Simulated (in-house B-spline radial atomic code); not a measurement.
**Bk⁷⁵⁺: excited configurations in jj coupling**

How much energy does it take to promote electrons of Bk⁷⁵⁺ to other shells? Each configuration is solved by itself and compared with the reference.

The numbers are computed with in-house B-spline radial atomic code version 1 (Dirac-Hartree-Fock, average of configuration, Fermi nucleus, basis-set limit), except any that are marked as measured or tabulated.

## 1. What is computed

| Quantity | Value |
| --- | --- |
| element | berkelium (Z = 97) |
| charge | +75 |
| electrons | 22 |
| configuration | 1s2 2s2 2p6 3s2 3p6 3d-4 |
| Hamiltonian | Dirac-Coulomb |
| nucleus | Fermi, rms radius 5.815 fm |

In configurations, a minus sign after the shell means j = l − 1/2 and a plus sign j = l + 1/2; the count of electrons follows.

Settings of the run:

```ini
Z = 97
electrons = 22.0
configuration = 1s2 2s2 2p6 3s2 3p6 3d-4
hamiltonian = dirac
method = hf
spin_polarised = False
nucleus = fermi
rms_radius = 5.815319278795736
mass_number = 247
atomic_mass = 247.070305889
speed_of_light = 137.035999084
```

From the earlier run of the reference: total energy -25742.368268 hartree. Levels, eight at most:

```csv
orbital,occupation,energy (eV),<r> (bohr)
1s1/2,2,-138691.8,0.01260
2s1/2,2,-31429.6,0.05172
2p1/2,2,-30603.3,0.04161
2p3/2,4,-25515.3,0.05224
3s1/2,2,-11992.7,0.1304
3p1/2,2,-11669.8,0.1215
3p3/2,4,-10315.5,0.1385
3d3/2,4,-9895.41,0.1180
```

## 2. Configuration 1s2 2s2 2p6 3s2 3p6 3d-2 3d+1 6d+1

Settings: those of step 1 with these lines changed.

```diff
@@ -2,3 +2,3 @@
 electrons = 22.0
-configuration = 1s2 2s2 2p6 3s2 3p6 3d-4
+configuration = 1s2 2s2 2p6 3s2 3p6 3d-2 3d+1 6d+1
 hamiltonian = dirac
```

The program writes no log. Results of the run, from its result record (rounded, main fields):

```text
status: converged
iterations: 11
energy [hartree]: {"total": -25452.7559727, "kinetic": 33504.9130306, "nuclear": -61358.6342573, "coulomb": 2670.78065071, "exact_exchange": -269.815396632}
breit [hartree]: {"gaunt": 43.72856, "retardation": -4.176412, "frequency_dependence": -1.23835}
qed [hartree]: {"self_energy": 42.29599, "uehling": -11.52942, "wichmann_kroll": 0.650018}
recoil [hartree]: 0.03610919
total_with_corrections [hartree]: -25382.9894746
orbitals [hartree, bohr; first row names the columns]:
  - ["name", "occ", "eps", "<r>"]
  - ["1s1/2", 2.0, -5104.599, 0.0126]
  - ["2s1/2", 2.0, -1162.2779, 0.051682]
  - ["2p1/2", 2.0, -1131.6421, 0.041554]
  - ["2p3/2", 4.0, -945.17762, 0.052198]
  - ["3s1/2", 2.0, -445.58146, 0.12996]
  - ["3p1/2", 2.0, -433.08766, 0.12114]
  - ["3p3/2", 4.0, -384.0111, 0.13786]
  - ["3d3/2", 2.0, -368.91469, 0.11731]
  - ["3d5/2", 1.0, -357.43279, 0.12346]
  - ["6d5/2", 1.0, -85.397386, 0.63728]
sum_r [bohr^k]: {"-1": 632.7863, "1": 2.469482, "2": 0.6958678}
energy_minus_base [hartree]: 289.612296
energy_minus_base_with_corrections [hartree]: 288.917084
```

Run time: 0.58 s. Hardware: 1 thread, shared host.

energy_minus_base is the energy less that of the reference run.

## 3. 1s2 2s2 2p6 3s2 3p-1 3p+4 3d-3 3d+1 6f-1

Settings: those of step 2 with these lines changed.

```diff
@@ -2,3 +2,3 @@
 electrons = 22.0
-configuration = 1s2 2s2 2p6 3s2 3p6 3d-2 3d+1 6d+1
+configuration = 1s2 2s2 2p6 3s2 3p-1 3p+4 3d-3 3d+1 6f-1
 hamiltonian = dirac
```

From the record:

```text
status: converged
iterations: 7
energy [hartree]: {"total": -25386.3438198, "kinetic": 33293.1736094, "nuclear": -61080.1697419, "coulomb": 2666.09909683, "exact_exchange": -265.44678419}
breit [hartree]: {"gaunt": 43.0969, "retardation": -4.122012, "frequency_dependence": -1.258717}
qed [hartree]: {"self_energy": 42.1542, "uehling": -11.48979, "wichmann_kroll": 0.6473209}
recoil [hartree]: 0.03638244
total_with_corrections [hartree]: -25317.2795379
orbitals [hartree, bohr; first row names the columns]:
  - ["name", "occ", "eps", "<r>"]
  - ["1s1/2", 2.0, -5106.4496, 0.012597]
  - ["2s1/2", 2.0, -1162.2918, 0.051663]
  - ["2p1/2", 2.0, -1131.6488, 0.041591]
  - ["2p3/2", 4.0, -945.13564, 0.052177]
  - ["3s1/2", 2.0, -445.0193, 0.13001]
  - ["3p1/2", 1.0, -433.67447, 0.12105]
  - ["3p3/2", 4.0, -383.77468, 0.13789]
  - ["3d3/2", 3.0, -368.22757, 0.11734]
  - ["3d5/2", 1.0, -358.50483, 0.12228]
  - ["6f5/2", 1.0, -82.369289, 0.61135]
sum_r [bohr^k]: {"-1": 629.915, "1": 2.438674, "2": 0.6587001}
energy_minus_base [hartree]: 356.024448
energy_minus_base_with_corrections [hartree]: 354.627021
```

It took 0.53 s on 1 thread, shared host.

## 4. 1s2 2s2 2p6 3s2 3p-1 3p+4 3d+4 4s1

Settings: those of step 3 with these lines changed.

```diff
@@ -2,3 +2,3 @@
 electrons = 22.0
-configuration = 1s2 2s2 2p6 3s2 3p-1 3p+4 3d-3 3d+1 6f-1
+configuration = 1s2 2s2 2p6 3s2 3p-1 3p+4 3d+4 4s1
 hamiltonian = dirac
```

From the record:

```text
status: converged
iterations: 7
energy [hartree]: {"total": -25503.0676609, "kinetic": 33415.0672721, "nuclear": -61354.3791348, "coulomb": 2705.7357847, "exact_exchange": -269.491582955}
breit [hartree]: {"gaunt": 42.90167, "retardation": -4.156549, "frequency_dependence": -1.276065}
qed [hartree]: {"self_energy": 42.4852, "uehling": -11.56372, "wichmann_kroll": 0.6512123}
recoil [hartree]: 0.03660552
total_with_corrections [hartree]: -25433.9893082
orbitals [hartree, bohr; first row names the columns]:
  - ["name", "occ", "eps", "<r>"]
  - ["1s1/2", 2.0, -5104.5661, 0.012597]
  - ["2s1/2", 2.0, -1160.7104, 0.051654]
  - ["2p1/2", 2.0, -1129.1652, 0.041542]
  - ["2p3/2", 4.0, -944.04662, 0.052204]
  - ["3s1/2", 2.0, -443.31243, 0.13]
  - ["3p1/2", 1.0, -430.34224, 0.12118]
  - ["3p3/2", 4.0, -382.56171, 0.13784]
  - ["3d5/2", 4.0, -356.84026, 0.12226]
  - ["4s1/2", 1.0, -227.17857, 0.25064]
sum_r [bohr^k]: {"-1": 632.7434, "1": 2.092609, "2": 0.3088978}
energy_minus_base [hartree]: 239.300607
energy_minus_base_with_corrections [hartree]: 237.917251
```

It took 0.32 s on 1 thread, shared host.

## 5. 1s2 2s2 2p6 3s2 3p6 3d-2 3d+1 6g-1

Settings: those of step 4 with these lines changed.

```diff
@@ -2,3 +2,3 @@
 electrons = 22.0
-configuration = 1s2 2s2 2p6 3s2 3p-1 3p+4 3d+4 4s1
+configuration = 1s2 2s2 2p6 3s2 3p6 3d-2 3d+1 6g-1
 hamiltonian = dirac
```

From the record:

```text
status: converged
iterations: 7
energy [hartree]: {"total": -25449.7497805, "kinetic": 33501.3957929, "nuclear": -61353.3198184, "coulomb": 2671.83302335, "exact_exchange": -269.658778346}
breit [hartree]: {"gaunt": 43.69846, "retardation": -4.167344, "frequency_dependence": -1.237991}
qed [hartree]: {"self_energy": 42.29437, "uehling": -11.52978, "wichmann_kroll": 0.6500383}
recoil [hartree]: 0.03617363
total_with_corrections [hartree]: -25380.005861
orbitals [hartree, bohr; first row names the columns]:
  - ["name", "occ", "eps", "<r>"]
  - ["1s1/2", 2.0, -5104.6592, 0.0126]
  - ["2s1/2", 2.0, -1162.2879, 0.051679]
  - ["2p1/2", 2.0, -1131.6783, 0.041552]
  - ["2p3/2", 4.0, -945.17806, 0.052195]
  - ["3s1/2", 2.0, -445.44852, 0.12994]
  - ["3p1/2", 2.0, -432.97317, 0.12112]
  - ["3p3/2", 4.0, -383.86657, 0.13784]
  - ["3d3/2", 2.0, -368.81372, 0.11729]
  - ["3d5/2", 1.0, -358.69675, 0.1222]
  - ["6g7/2", 1.0, -80.978695, 0.5704]
sum_r [bohr^k]: {"-1": 632.7315, "1": 2.401069, "2": 0.6021052}
energy_minus_base [hartree]: 292.618488
energy_minus_base_with_corrections [hartree]: 291.900698
```

It took 0.45 s on 1 thread, shared host.

## 6. 1s2 2s2 2p6 3s2 3p6 3d+3 5d-1

Settings: those of step 5 with these lines changed.

```diff
@@ -2,3 +2,3 @@
 electrons = 22.0
-configuration = 1s2 2s2 2p6 3s2 3p6 3d-2 3d+1 6g-1
+configuration = 1s2 2s2 2p6 3s2 3p6 3d+3 5d-1
 hamiltonian = dirac
```

From the record:

```text
status: converged
iterations: 7
energy [hartree]: {"total": -25472.8940087, "kinetic": 33488.6616392, "nuclear": -61372.250069, "coulomb": 2682.53830337, "exact_exchange": -271.843882243}
breit [hartree]: {"gaunt": 43.47155, "retardation": -4.180471, "frequency_dependence": -1.251688}
qed [hartree]: {"self_energy": 42.33934, "uehling": -11.53013, "wichmann_kroll": 0.6500542}
recoil [hartree]: 0.03616029
total_with_corrections [hartree]: -25403.3591884
orbitals [hartree, bohr; first row names the columns]:
  - ["name", "occ", "eps", "<r>"]
  - ["1s1/2", 2.0, -5104.4664, 0.0126]
  - ["2s1/2", 2.0, -1161.9709, 0.051675]
  - ["2p1/2", 2.0, -1130.8832, 0.041517]
  - ["2p3/2", 4.0, -945.22553, 0.052209]
  - ["3s1/2", 2.0, -444.95192, 0.12994]
  - ["3p1/2", 2.0, -431.48706, 0.1212]
  - ["3p3/2", 4.0, -383.76546, 0.13777]
  - ["3d5/2", 3.0, -358.30318, 0.12217]
  - ["5d3/2", 1.0, -123.80709, 0.42011]
sum_r [bohr^k]: {"-1": 632.9267, "1": 2.260388, "2": 0.4384635}
energy_minus_base [hartree]: 269.474259
energy_minus_base_with_corrections [hartree]: 268.54737
```

Run time: 0.39 s. Hardware: 1 thread, shared host.

Radial density 4πr²n(r) and radial functions P(r) = rR(r):

```csv
r (bohr),4πr²n,3d5/2,5d3/2
0.00113,35.29,0.0001,0.0003
0.00164,54.36,0.0003,0.0007
0.00240,80.55,0.0010,0.0016
0.00350,111.1,0.0029,0.0036
0.00510,139.3,0.0083,0.0086
0.00745,153.8,0.0232,0.0207
0.0109,146.8,0.0631,0.0499
0.0158,132.9,0.1602,0.1146
0.0231,144.1,0.3882,0.2539
0.0337,174.7,0.8491,0.5062
0.0492,153.4,1.6183,0.8499
0.0717,97.23,2.5249,1.0356
0.105,102.3,2.9743,0.5214
0.153,76.20,2.3301,-0.7718
0.223,16.07,1.0191,-1.1678
0.325,1.069,0.1907,0.7843
0.474,3.451,0.0102,1.8573
0.691,0.3778,0.0001,0.6145
1.01,0.001094,0.0000,0.0331
1.47,2.590e-08,0.0000,0.0002
```

On the record's full grid the radial density has clear maxima near r = 0.0075, 0.034, 0.10, 0.47 bohr.

X-ray form factor of the spherical density:

```csv
sinθ/λ (1/Å),f (electrons)
0,22.000
0.1,21.968
0.2,21.872
0.3,21.717
0.4,21.508
0.6,20.954
0.8,20.273
1,19.523
1.4,17.953
1.8,16.342
2.5,13.404
4,8.418
6,5.720
```

## 7. Run with 1s2 2s2 2p6 3s2 3p6 3d-2 3d+2

Settings: those of step 6 with these lines changed.

```diff
@@ -2,3 +2,3 @@
 electrons = 22.0
-configuration = 1s2 2s2 2p6 3s2 3p6 3d+3 5d-1
+configuration = 1s2 2s2 2p6 3s2 3p6 3d-2 3d+2
 hamiltonian = dirac
```

From the record:

```text
status: converged
iterations: 7
energy [hartree]: {"total": -25722.5225975, "kinetic": 33771.6386699, "nuclear": -62012.6042424, "coulomb": 2794.0420232, "exact_exchange": -275.599048187}
breit [hartree]: {"gaunt": 44.02693, "retardation": -4.239092, "frequency_dependence": -1.242279}
qed [hartree]: {"self_energy": 42.29249, "uehling": -11.52463, "wichmann_kroll": 0.6497491}
recoil [hartree]: 0.03613129
total_with_corrections [hartree]: -25652.5232932
orbitals [hartree, bohr; first row names the columns]:
  - ["name", "occ", "eps", "<r>"]
  - ["1s1/2", 2.0, -5097.7752, 0.012599]
  - ["2s1/2", 2.0, -1155.733, 0.051707]
  - ["2p1/2", 2.0, -1124.9011, 0.041569]
  - ["2p3/2", 4.0, -938.75563, 0.052244]
  - ["3s1/2", 2.0, -440.96618, 0.13036]
  - ["3p1/2", 2.0, -428.13917, 0.12157]
  - ["3p3/2", 4.0, -379.70871, 0.13839]
  - ["3d3/2", 2.0, -363.75948, 0.11789]
  - ["3d5/2", 2.0, -353.83699, 0.12284]
sum_r [bohr^k]: {"-1": 639.5281, "1": 1.9596, "2": 0.2544104}
energy_minus_base [hartree]: 19.8456708
energy_minus_base_with_corrections [hartree]: 19.3832656
```

Wall time 0.33 s (1 thread, shared host).

## 8. Configuration 1s2 2s2 2p6 3s2 3p6 3d-3 3d+1

Settings: those of step 7 with these lines changed.

```diff
@@ -2,3 +2,3 @@
 electrons = 22.0
-configuration = 1s2 2s2 2p6 3s2 3p6 3d-2 3d+2
+configuration = 1s2 2s2 2p6 3s2 3p6 3d-3 3d+1
 hamiltonian = dirac
```

From the record:

```text
status: converged
iterations: 7
energy [hartree]: {"total": -25732.37807, "kinetic": 33801.7134664, "nuclear": -62057.661162, "coulomb": 2802.97523299, "exact_exchange": -279.40560743}
breit [hartree]: {"gaunt": 44.24638, "retardation": -4.240617, "frequency_dependence": -1.235218}
qed [hartree]: {"self_energy": 42.26918, "uehling": -11.52405, "wichmann_kroll": 0.6497187}
recoil [hartree]: 0.03611524
total_with_corrections [hartree]: -25662.1765614
orbitals [hartree, bohr; first row names the columns]:
  - ["name", "occ", "eps", "<r>"]
  - ["1s1/2", 2.0, -5097.3036, 0.0126]
  - ["2s1/2", 2.0, -1155.3755, 0.051712]
  - ["2p1/2", 2.0, -1124.777, 0.041589]
  - ["2p3/2", 4.0, -938.21267, 0.052241]
  - ["3s1/2", 2.0, -440.84468, 0.13038]
  - ["3p1/2", 2.0, -428.49923, 0.12156]
  - ["3p3/2", 4.0, -379.39886, 0.13845]
  - ["3d3/2", 3.0, -363.70502, 0.11793]
  - ["3d5/2", 1.0, -353.6473, 0.12289]
sum_r [bohr^k]: {"-1": 639.9926, "1": 1.955132, "2": 0.2532803}
energy_minus_base [hartree]: 9.99019821
energy_minus_base_with_corrections [hartree]: 9.72999739
```

Wall time 0.32 s (1 thread, shared host).

## 9. Energies above the reference

| net move | configuration | energy above the reference (eV) | with Breit, QED, recoil (eV) | largest <r> (bohr) |
| --- | --- | --- | --- | --- |
| 3d3/2 → 3d5/2 | 1s2 2s2 2p6 3s2 3p6 3d-3 3d+1 | 271.85 | 264.77 | 0.138 |
| 2×3d3/2 → 2×3d5/2 | 1s2 2s2 2p6 3s2 3p6 3d-2 3d+2 | 540.03 | 527.45 | 0.138 |
| 4×3d3/2, 3p1/2 → 4×3d5/2, 4s | 1s2 2s2 2p6 3s2 3p-1 3p+4 3d+4 4s1 | 6511.70 | 6474.06 | 0.251 |
| 4×3d3/2 → 3×3d5/2, 5d3/2 | 1s2 2s2 2p6 3s2 3p6 3d+3 5d-1 | 7332.77 | 7307.55 | 0.420 |
| 2×3d3/2 → 3d5/2, 6d5/2 | 1s2 2s2 2p6 3s2 3p6 3d-2 3d+1 6d+1 | 7880.75 | 7861.83 | 0.637 |
| 2×3d3/2 → 3d5/2, 6g7/2 | 1s2 2s2 2p6 3s2 3p6 3d-2 3d+1 6g-1 | 7962.55 | 7943.02 | 0.570 |
| 3d3/2, 3p1/2 → 3d5/2, 6f5/2 | 1s2 2s2 2p6 3s2 3p-1 3p+4 3d-3 3d+1 6f-1 | 9687.92 | 9649.89 | 0.611 |

What this shows: The energies run from 271.85 eV (3d3/2 → 3d5/2) to 9687.92 eV (3d3/2, 3p1/2 → 3d5/2, 6f5/2). Two partly filled shells share a symmetry and can mix in the average, which may lower the energy, for: 2×3d3/2 → 3d5/2, 6d5/2. These are averages over configurations, without correlation, not spectroscopic levels.
